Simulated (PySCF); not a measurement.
# C3H10Ge: the cost of one run

The runs use PySCF 2.14.0; levels as typed in each script, gas phase, geometry from GFN2-xTB.

### 1 Starting geometry

SMILES `C[GeH](C)C`, 14 atoms, charge 0, spin multiplicity 1.

Bond lengths: C1–Ge2 1.977 Å, C1–H5 1.086 Å, C1–H6 1.087 Å, C1–H7 1.086 Å, Ge2–C3 1.977 Å, Ge2–C4 1.977 Å, Ge2–H8 1.517 Å, C3–H9 1.086 Å, C3–H10 1.087 Å, C3–H11 1.086 Å, C4–H12 1.086 Å, C4–H13 1.086 Å, C4–H14 1.087 Å. Angles: Ge2–C1–H5 111.2°, Ge2–C1–H6 110.2°, Ge2–C1–H7 111.2°, H5–C1–H6 108.0°, H5–C1–H7 108.1°, H6–C1–H7 108.1°, C1–Ge2–C3 110.3°, C1–Ge2–C4 110.3°, C1–Ge2–H8 108.8°, C3–Ge2–C4 110.3°, C3–Ge2–H8 108.6°, C4–Ge2–H8 108.6°, Ge2–C3–H9 111.2°, Ge2–C3–H10 110.2°, Ge2–C3–H11 111.2°, H9–C3–H10 108.0°, H9–C3–H11 108.1°, H10–C3–H11 108.0° and more.

As a file:

```xyz
14

C     1.8562    0.2552    0.3537
Ge    0.0000    0.0000   -0.2785
C    -1.1489    1.4799    0.3539
C    -0.7070   -1.7350    0.3540
H     2.2640    1.1987    0.0027
H     1.8857    0.2598    1.4403
H     2.5034   -0.5434    0.0023
H    -0.0028   -0.0009   -1.7956
H    -0.7810    2.4397    0.0031
H    -1.1676    1.5031    1.4405
H    -2.1700    1.3613    0.0030
H    -1.7223   -1.8963    0.0034
H    -0.0939   -2.5600    0.0030
H    -0.7176   -1.7627    1.4406
```

### 2 Density, bond paths and surface potential (wB97X/def2-tzvp)

The input, input.py:

```python
import numpy as np
from pyscf import gto, scf, dft
from pyscf.scf import atom_ks, atom_hf
from scipy.linalg import block_diag

def solve(mol, dm0=None, hcore=None):
    mf = (dft.UKS if mol.spin else dft.RKS)(mol, xc='wb97x')
    mf.grids.level = 3
    mf = mf.density_fit(auxbasis='def2-universal-jkfit')
    mf.conv_tol, mf.max_cycle = 1e-8, 80
    if hcore is not None:
        mf.get_hcore = lambda *args: hcore
    mf.kernel(dm0)
    if not mf.converged:
        mf = mf.newton().run(mf.mo_coeff, mf.mo_occ, max_cycle=30)
    assert mf.converged, 'SCF not converged'
    return mf

mol = gto.M(atom='''
C      1.85621     0.25516     0.35371
Ge     0.00002     0.00000    -0.27852
C     -1.14894     1.47993     0.35387
C     -0.70705    -1.73499     0.35399
H      2.26401     1.19867     0.00266
H      1.88566     0.25984     1.44032
H      2.50345    -0.54339     0.00229
H     -0.00282    -0.00095    -1.79559
H     -0.78104     2.43972     0.00311
H     -1.16755     1.50309     1.44049
H     -2.16999     1.36133     0.00298
H     -1.72225    -1.89628     0.00338
H     -0.09386    -2.55996     0.00301
H     -0.71763    -1.76269     1.44061
''', basis='def2-tzvp', charge=0, spin=0, verbose=4)
mf = solve(mol)
mf.analyze()
# spherically averaged free atoms, for the promolecule
atm = atom_ks.get_atm_nrks(mol, xc='wb97x')
pro = block_diag(*[(atm[a[0]][2] * atm[a[0]][3]) @ atm[a[0]][2].T for a in mol._atom])
np.savez('result.npz', e=mf.e_tot, c=mf.mo_coeff, occ=mf.mo_occ, eps=mf.mo_energy, pro=pro, dip=mf.dip_moment(verbose=0), s2=mf.spin_square()[0])
```

The run is started by

```console
> OMP_NUM_THREADS=1 python input.py
```

Q: Estimate wall time and peak memory on 1 thread of Arm Neoverse V2, shared host.

About 48 s, with a peak of 0.83 GiB.
